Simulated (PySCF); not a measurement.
# AlFH7NSi2: runs on many settings, part 2 of 2

PySCF 2.14.0. Atoms count from 0. The steps go on from the part before.

## (6) Indirect couplings: PBE0/cc-pVTZ in tetrahydrofuran

What the job is given:

```
{"job": {"kind": "j", "xc": "PBE0", "basis": "cc-pVTZ", "solvent": "tetrahydrofuran", "grid": 3}, "charge": 0, "multiplicity": 1}
F      0.313892     3.161743     0.201249
Al    -0.557116     1.815886    -0.181609
N      0.016253     0.114451     0.041222
Si    -1.239536    -1.098645     0.106737
Si     1.698407    -0.368472     0.053221
H     -1.911904     2.086978    -0.797443
H     -0.916677    -2.046332     1.175856
H     -1.325328    -1.804575    -1.175529
H     -2.485028    -0.375767     0.399350
H      2.489249     0.862267    -0.042736
H      1.974159    -1.103257     1.292634
H      1.944827    -1.244962    -1.098978
```

With the program's defaults for keys left out, this is: PBE0/cc-pVTZ indirect spin-spin coupling, non-relativistic, IEF-PCM tetrahydrofuran.

Standard output:

```text
coarse grid: 11360 points
cycle   1  E = -979.8011608085  dE =  7.111e-02  |g| = 7.863e-01  |ddm| = 6.158e+00
cycle   2  E = -979.6094885006  dE =  1.917e-01  |g| = 1.297e+00  |ddm| = 2.202e+00
cycle   3  E = -979.9104010740  dE = -3.009e-01  |g| = 5.508e-02  |ddm| = 1.346e+00
cycle   4  E = -979.9106862444  dE = -2.852e-04  |g| = 4.628e-02  |ddm| = 1.231e-01
cycle   5  E = -979.9111035251  dE = -4.173e-04  |g| = 1.089e-02  |ddm| = 6.159e-02
cycle   6  E = -979.9111215683  dE = -1.804e-05  |g| = 7.808e-04  |ddm| = 1.329e-02
cycle   7  E = -979.9111217518  dE = -1.835e-07  |g| = 3.231e-04  |ddm| = 2.616e-03
final grid: 154360 points
cycle   8  E = -979.9250193206  dE = -3.774e-05  |g| = 5.253e-03  |ddm| = 5.931e-02
cycle   9  E = -979.9250091422  dE =  1.018e-05  |g| = 8.628e-03  |ddm| = 1.598e-02
cycle  10  E = -979.9250245856  dE = -1.544e-05  |g| = 4.771e-04  |ddm| = 1.026e-02
cycle  11  E = -979.9250246316  dE = -4.601e-08  |g| = 1.861e-04  |ddm| = 8.589e-04
cycle  12  E = -979.9250246362  dE = -4.531e-09  |g| = 7.742e-05  |ddm| = 2.455e-04
cycle  13  E = -979.9250246370  dE = -8.718e-10  |g| = 7.656e-06  |ddm| = 8.496e-05
converged SCF energy = -979.9250246370

Indirect spin-spin couplings (Hz)
  i      j    bonds     total        FC       PSO       DSO        SD
  0 F    1 Al   1   -231.341  -131.472  -103.173     0.237     3.067
  0 F    2 N    2      4.328     1.248     3.339     0.071    -0.330
  0 F    3 Si   3     -1.744    -2.116     0.112     0.232     0.028
  0 F    4 Si   3     -0.425    -0.755     0.163     0.039     0.128
  0 F    5 H    2     81.477    84.626    -1.409    -1.542    -0.198
  0 F    6 H    4      1.159     1.869     0.264    -0.975     0.001
  0 F    7 H    4      0.658     1.569     0.250    -1.100    -0.061
  0 F    8 H    4      0.574     1.581    -0.008    -0.851    -0.149
  0 F    9 H    4      1.532     1.394    -0.721     0.896    -0.037
  0 F   10 H    4     -0.202     0.444     0.046    -0.653    -0.039
  0 F   11 H    4     -0.718    -0.009     0.209    -0.893    -0.024
  1 Al   2 N    1    -32.871   -36.400     3.742    -0.077    -0.135
  1 Al   3 Si   2     -1.774    -1.692    -0.167     0.001     0.084
  1 Al   4 Si   2      2.311     2.466    -0.330     0.012     0.163
  1 Al   5 H    1    315.798   317.523    -2.173     0.448         -
  1 Al   6 H    3      9.739     9.794     0.251    -0.306         -
  1 Al   7 H    3      0.769     0.857     0.079    -0.167         -
  1 Al   8 H    3      5.261     5.250    -0.210     0.222         -
  1 Al   9 H    3      1.632     1.617    -0.106     0.121         -
  1 Al  10 H    3      1.779     1.780     0.266    -0.267         -
  1 Al  11 H    3      3.644     3.622     0.248    -0.226         -
  2 N    3 Si   1      5.729     7.434    -2.138     0.052     0.382
  2 N    4 Si   1      5.522     7.144    -2.064     0.052     0.391
  2 N    5 H    2    -12.976   -13.123     0.073     0.071     0.004
  2 N    6 H    2     -2.886    -2.913    -0.034     0.043     0.018
  2 N    7 H    2     -2.534    -2.567    -0.038     0.052     0.019
  2 N    8 H    2     -4.152    -4.215     0.020     0.024     0.018
  2 N    9 H    2     -4.591    -4.639     0.008     0.021     0.019
  2 N   10 H    2     -2.749    -2.773    -0.032     0.043     0.013
  2 N   11 H    2     -2.559    -2.584    -0.036     0.041     0.020
  3 Si   4 Si   2     -2.143    -2.057     0.031    -0.014    -0.102
  3 Si   5 H    3     -2.417    -2.468     0.027    -0.021     0.046
  3 Si   6 H    1   -153.447  -154.205     1.005    -0.253     0.006
  3 Si   7 H    1   -151.398  -152.191     1.047    -0.248    -0.006
  3 Si   8 H    1   -150.995  -151.709     0.936    -0.268     0.047
  3 Si   9 H    3     -9.784    -9.857    -0.188     0.310    -0.048
  3 Si  10 H    3     -1.089    -1.140    -0.013     0.029     0.035
  3 Si  11 H    3     -1.264    -1.314     0.003     0.020     0.027
  4 Si   5 H    3     -1.490    -1.566    -0.157     0.263    -0.029
  4 Si   6 H    3     -2.917    -2.949     0.010    -0.012     0.034
  4 Si   7 H    3     -0.032    -0.092    -0.039     0.073     0.026
  4 Si   8 H    3     -9.363    -9.437    -0.187     0.307    -0.046
  4 Si   9 H    1   -155.534  -156.291     1.003    -0.265     0.020
  4 Si  10 H    1   -152.907  -153.693     1.036    -0.248    -0.002
  4 Si  11 H    1   -149.105  -149.852     0.984    -0.249     0.011
  5 H    6 H    4     -1.203    -0.507     0.550    -1.246         -
  5 H    7 H    4     -0.242    -0.170     0.094    -0.166         -
  5 H    8 H    4      0.681    -0.108    -0.658     1.447         -
  5 H    9 H    4     -0.839    -0.154     0.496    -1.181         -
  5 H   11 H    4     -0.498    -0.043     0.449    -0.903         -
  6 H    7 H    2      9.276    10.469     0.799    -1.991         -
  6 H    8 H    2      2.498     3.739     0.792    -2.033         -
  6 H    9 H    4     -0.882    -0.169     0.637    -1.349         -
  6 H   10 H    4      0.447    -0.204    -0.522     1.173         -
  7 H    8 H    2      5.816     7.060     0.803    -2.046         -
  7 H    9 H    4     -0.920    -0.293     0.614    -1.241         -
  7 H   10 H    4     -0.251     0.155     0.423    -0.829         -
  7 H   11 H    4      0.399    -0.057    -0.332     0.789         -
  8 H    9 H    4      1.463     2.066     0.708    -1.312         -
  8 H   10 H    4     -0.717    -0.152     0.560    -1.125         -
  8 H   11 H    4     -1.140    -0.407     0.684    -1.417         -
  9 H   10 H    2      5.061     6.368     0.798    -2.105         -
  9 H   11 H    2      4.586     5.834     0.778    -2.026         -
 10 H   11 H    2      8.728     9.891     0.778    -1.941         -
```

Wall time 70 s (1 thread of Intel Xeon Platinum 8259CL at 2.50GHz, shared host); peak memory 1.1 GiB.

This basis has no tight s functions, so the Fermi-contact terms are rough.

In short: J(Al1,H5) 315.8 Hz, J(F0,Al1) -231.3 Hz, J(Si3,H6) -152.2 Hz (means over like pairs).

## (7) Side by side: spin-spin couplings

Couplings (Hz), each a mean over the pairs like the one named, with basis size and wall time:

```csv
run,F0–Al1,Al1–H5,Si3–H6,F0–H5,Al1–N2,N2–H5,F0–N2,functions,time
LDA/IGLO-II,-490.4,371.8,-163.9,77.0,-19.9,-14.4,9.6,191,20 s
PBE0/cc-pVTZ in tetrahydrofuran,-231.3,315.8,-152.2,81.5,-32.9,-13.0,4.3,260,70 s
```

## (8) Summary of results

This closing draws on all 2 parts.

| quantity | value |
| --- | --- |
| 1H shifts against TMS (PBE0/pcSseg-1, means over atoms taken as alike) | 4.91, 4.24 ppm |
| 19F shifts against CFCl3 (PBE0/pcSseg-1) | -154.5 ppm |
| 27Al shifts against AlH4- (PBE0/pcSseg-1) | 63.7 ppm |
| 15N shifts against NH3 (PBE0/pcSseg-1) | 22.3 ppm |
| 29Si shifts against TMS (PBE0/pcSseg-1, means over atoms taken as alike) | -54.7 ppm |
| surface potential, least and greatest | -1.35 V and 3.18 V |
| lowest singlet (PBE0/def2-SVPD) | 5.84 eV (212 nm), f = 0.015 |
| brightest single state of those computed | state 2, 6.05 eV, f = 0.042 |
| lowest triplet | 5.42 eV |
| largest coupling of the table (LDA/IGLO-II) | 1J(F,Al) F0–Al1, -490.4 Hz |
| range of J(F0,Al1), mean over like pairs | -490.4 to -231.3 Hz |
| property runs in this session | 5, of which 1 failed and 0 gave unsound results |

**Reading.** Single values in the summary come from the first run of each kind that ended normally (PBE0/pcSseg-1; PBE0/def2-SVPD; LDA/IGLO-II), which need not be the best level. At PBE0/pcSseg-1: Shielding is most anisotropic at F0 (span 195 ppm, paramagnetic term -144 ppm). At PBE0/pcSseg-1, counted by nearest atom on the grid, the HOMO lies on N2 58 %; H7, H10, H11 about 8 % each, the LUMO on Al1 37 %; H5 15 %. The first singlet state (HOMO→LUMO 0.66, HOMO→LUMO+1 0.33) lies at 5.84 eV and is weak; of the 6 states computed, the strongest absorption comes from state 2 at 6.05 eV. The lowest triplet lies 0.42 eV below the lowest singlet (triplets in Tamm-Dancoff, singlets in full TDDFT). In the run at LDA/IGLO-II, the largest coupling of the table is F0–Al1, -490.4 Hz, of which the Fermi-contact term gives -372.3 Hz. Couplings across rotatable bonds belong to this one conformer; where others are populated, the observed values are averages. The coupling F0–Al1, as a mean over pairs of its kind, runs from -490.4 Hz (LDA/IGLO-II) to -231.3 Hz (PBE0/cc-pVTZ in tetrahydrofuran). Couplings from bases without tight functions are rough.
